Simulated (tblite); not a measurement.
# BNH4Cl2 (SMILES [NH3+][BH-](Cl)Cl): GFN2-xTB

Aim: the energy change on altering one bond length of BNH4Cl2 at GFN2-xTB, from 2 runs. 

The calculation is run with tblite 0.8.0.

18 further runs of the same task are left out: 18 set aside as unsound or not needed.

### 1 The molecule

The species is BNH4Cl2 (8 atoms), meant as a singlet with charge 0. SMILES: `[NH3+][BH-](Cl)Cl`. Geometry: optimised at GFN2-xTB.

Bond lengths: N1–B2 1.639 Å, B2–Cl3 1.827 Å, B2–Cl4 1.827 Å, N1–H5 1.019 Å, N1–H6 1.019 Å, N1–H7 1.021 Å, B2–H8 1.180 Å. Some angles: N1–B2–Cl3 103.0°, N1–B2–Cl4 103.0°, Cl3–B2–Cl4 113.3°, N1–B2–H8 110.2°, Cl3–B2–H8 113.2°, Cl4–B2–H8 113.2°, B2–N1–H5 110.5°, B2–N1–H6 110.6°, B2–N1–H7 106.5°, H5–N1–H6 110.9°.

### 2 The harmonic vibrations at GFN2-xTB

Contents of molecule.xyz:

```xyz
8

N     -0.278612     0.806135     0.010105
B      0.132390    -0.775574     0.133874
Cl     1.920592    -0.706770     0.502274
Cl    -0.236537    -1.427254    -1.532548
H     -0.064347     1.299585     0.875543
H     -1.264066     0.903298    -0.230211
H      0.288508     1.194931    -0.744545
H     -0.497939    -1.294341     0.985508
```

Contents of run.py:

```python
import json
import numpy as np
from tblite.interface import Calculator
from tblite.interface import symbols_to_numbers
from ase.data import atomic_masses

symbols = list(map(str, np.loadtxt("molecule.xyz", skiprows=2, usecols=0, dtype=str, ndmin=1)))
numbers = np.array(symbols_to_numbers(symbols))
positions = np.loadtxt("molecule.xyz", skiprows=2, usecols=(1, 2, 3), ndmin=2) / 0.52917721

xtb = Calculator("GFN2-xTB", numbers, positions, charge=0, uhf=0)
xtb.set("verbosity", 0)
xtb.set("accuracy", 0.01)
result = xtb.singlepoint()
h = 0.005  # bohr
n = positions.size
H, D = np.zeros((n, n)), np.zeros((n, 3))
for a in range(n):
    g, d = [], []
    for sign in (1, -1):
        x = positions.ravel().copy()
        x[a] += sign * h
        xtb.update(x.reshape(-1, 3))
        y = xtb.singlepoint()
        g.append(y.get('gradient').ravel())
        d.append(y.get('dipole'))
    H[a], D[a] = (g[0] - g[1]) / (2 * h), (d[0] - d[1]) / (2 * h)
mass = np.repeat(atomic_masses[numbers], 3)
H = (H + H.T) / 2 / np.sqrt(np.outer(mass, mass))
# project out translations and rotations
com = positions - atomic_masses[numbers] @ positions / atomic_masses[numbers].sum()
T = [np.tile(v, len(numbers)) for v in np.eye(3)] + [np.cross(com, v).ravel() for v in np.eye(3)]
U, sv, _ = np.linalg.svd((np.array(T) * np.sqrt(mass)).T)
Q = U[:, (sv > 1e-3 * sv.max()).sum():]
w, V = np.linalg.eigh(Q.T @ H @ Q)
freq = np.sign(w) * np.sqrt(np.abs(w)) * 5140.487
inten = (((Q @ V).T / np.sqrt(mass)) @ D) ** 2
inten = inten.sum(axis=1) * 974.88
print(f"E = {result.get('energy'):.8f} Eh, max gradient {np.abs(result.get('gradient')).max():.2e} Eh/bohr")
print("mode   frequency/cm^-1   IR/(km/mol)")
for i, (v, s) in enumerate(zip(freq, inten), 1):
    print(f"{i:4d} {v:14.2f} {s:14.3f}")
zpe = freq[freq > 0].sum() / 2 / 219474.63
print(f"imaginary modes: {(freq < -10).sum()}, zero-point energy {zpe:.6f} Eh = {zpe * 2625.4996:.4f} kJ/mol")
out = {k: np.asarray(result.get(k)).tolist() for k in ("energy", "gradient", "charges", "dipole", "orbital-energies", "orbital-occupations")}
out.update(symbols=symbols, positions=(positions * 0.529177210903).tolist(), frequencies=freq.tolist(), intensities=inten.tolist(), zpe=zpe)
json.dump(out, open("results.json", "w"))
```

Started as:

```sh
$ python run.py
```

The log of the run:

```text
E = -15.36439030 Eh, max gradient 2.96e-05 Eh/bohr
mode   frequency/cm^-1   IR/(km/mol)
   1         111.31          0.272
   2         209.44         10.205
   3         236.05          8.480
   4         325.67         22.554
   5         521.37          0.498
   6         538.07          8.221
   7         651.45         51.754
   8         799.64         26.508
   9         804.52         62.514
  10         998.49        103.580
  11        1006.79        233.095
  12        1272.85        318.357
  13        1446.01         73.271
  14        1465.50         55.600
  15        2551.48         63.202
  16        3350.61         42.176
  17        3362.87         44.883
  18        3377.94         12.384
imaginary modes: 0, zero-point energy 0.052466 Eh = 137.7502 kJ/mol
```

Wall time 0.63 s (1 thread of Intel Xeon at 2.70GHz, shared host).

### 3 The distorted shape: energy and gradient at GFN2-xTB

Contents of input.xyz:

```xyz
8

N      0.214112     0.757371     0.130497
B      0.625412    -0.824199     0.253347
Cl     2.412302    -0.754579     0.623697
Cl     0.255322    -1.475199    -1.413143
H      0.428632     1.250071     0.996037
H     -1.263780     0.903350    -0.230370
H      0.780852     1.145021    -0.624543
H     -0.004508    -1.342439     1.106487
```

Contents of xtb_job.py:

```python
# GFN2-xTB energy and gradient
import json
import numpy as np
from tblite.interface import Calculator
from tblite.interface import symbols_to_numbers

symbols = list(map(str, np.loadtxt("input.xyz", skiprows=2, usecols=0, dtype=str, ndmin=1)))
numbers = np.array(symbols_to_numbers(symbols))
positions = np.loadtxt("input.xyz", skiprows=2, usecols=(1, 2, 3), ndmin=2) / 0.529177210903

xtb = Calculator("GFN2-xTB", numbers, positions, charge=0, uhf=0)
xtb.set("verbosity", 0)
xtb.set("accuracy", 0.1)
xtb.add("spin-polarization", 1.0)
result = xtb.singlepoint()

print(f"total energy: {result.get('energy') * 27.211386:.8f} eV")
eps = np.atleast_2d(result.get("orbital-energies")) * 27.211386
occ = np.atleast_2d(result.get("orbital-occupations"))
filled = occ.sum(axis=0) if eps.shape[0] == 1 else occ[0]
homo = np.nonzero(filled > 0.5)[0].max()
print(f"HOMO {eps[0, homo]:.4f} eV")
if homo + 1 < eps.shape[1]:
    print(f"LUMO {eps[0, homo + 1]:.4f} eV, gap {eps[0, homo + 1] - eps[0, homo]:.4f} eV")
mu = result.get("dipole") * 2.541746
print(f"|mu|: {np.linalg.norm(mu):.4f} D, components " + " ".join(f"{c:.4f}" for c in mu))
q = result.get("charges")
g = result.get("gradient")
print("atom     charge      dE/dx        dE/dy        dE/dz   (Eh/bohr)")
for i, s in enumerate(symbols):
    print(f"{s:<2}{i + 1:<3} {q[i]:9.4f} {g[i, 0]:12.7f} {g[i, 1]:12.7f} {g[i, 2]:12.7f}")
print(f"gradient norm {np.linalg.norm(g):.6f} Eh/bohr")
out = {k: np.asarray(result.get(k)).tolist() for k in ("energy", "gradient", "charges", "dipole", "orbital-energies", "orbital-occupations")}
out.update(symbols=symbols, positions=(positions * 0.529177210903).tolist())
json.dump(out, open("results.json", "w"))
```

Started as:

```sh
$ python xtb_job.py
```

The log of the run:

```text
total energy: -416.17424666 eV
HOMO -10.7805 eV
LUMO -8.9700 eV, gap 1.8106 eV
|mu|: 6.7160 D, components -3.2500 5.6751 1.5283
atom     charge      dE/dx        dE/dy        dE/dz   (Eh/bohr)
N 1     -0.2189    0.0583886    0.0078161    0.0136460
B 2      0.3751    0.0074756   -0.0059220    0.0021706
Cl3     -0.3517    0.0019720   -0.0033688    0.0010142
Cl4     -0.3772   -0.0005383    0.0003162   -0.0014638
H 5      0.2190    0.0073223   -0.0015556    0.0019747
H 6      0.2080   -0.0824510    0.0043502   -0.0189515
H 7      0.2348    0.0083219   -0.0019620    0.0011571
H 8     -0.0890   -0.0004913    0.0003259    0.0004527
gradient norm 0.105272 Eh/bohr
```

Run time: 0.2 s. Hardware: 1 thread of Intel Xeon at 2.70GHz, shared host.

### 4 Outcome

At GFN2-xTB:

| quantity | value |
| --- | --- |
| first shape: total energy | -15.36439 Eh |
| first shape: dipole moment | 6.82 D |
| first shape: HOMO energy | -10.79 eV |
| first shape: LUMO energy | -2.17 eV |
| first shape: HOMO–LUMO gap | 8.61 eV |
| first shape: largest force on an atom | 0.002 eV/Å |
| first shape: lowest harmonic wavenumber | 111 cm⁻¹ |
| first shape: highest harmonic wavenumber | 3378 cm⁻¹ |
| first shape: zero-point energy | 137.8 kJ/mol |
| distorted shape: total energy | -15.29412 Eh |
| distorted shape: dipole moment | 6.72 D |
| distorted shape: HOMO energy | -10.78 eV |
| distorted shape: LUMO energy | -8.97 eV |
| distorted shape: HOMO–LUMO gap | 1.81 eV |
| distorted shape: largest force on an atom | 4.356 eV/Å |
| energy change with the N1–H6 bond stretched from 1.019 to 1.528 Å | 1.912 eV |

**Reading.** With the N1–H6 bond stretched from 1.019 to 1.528 Å the energy rises by 1.91 eV (184 kJ/mol). All 18 modes (first shape) are real, so the shape is a minimum at this level.
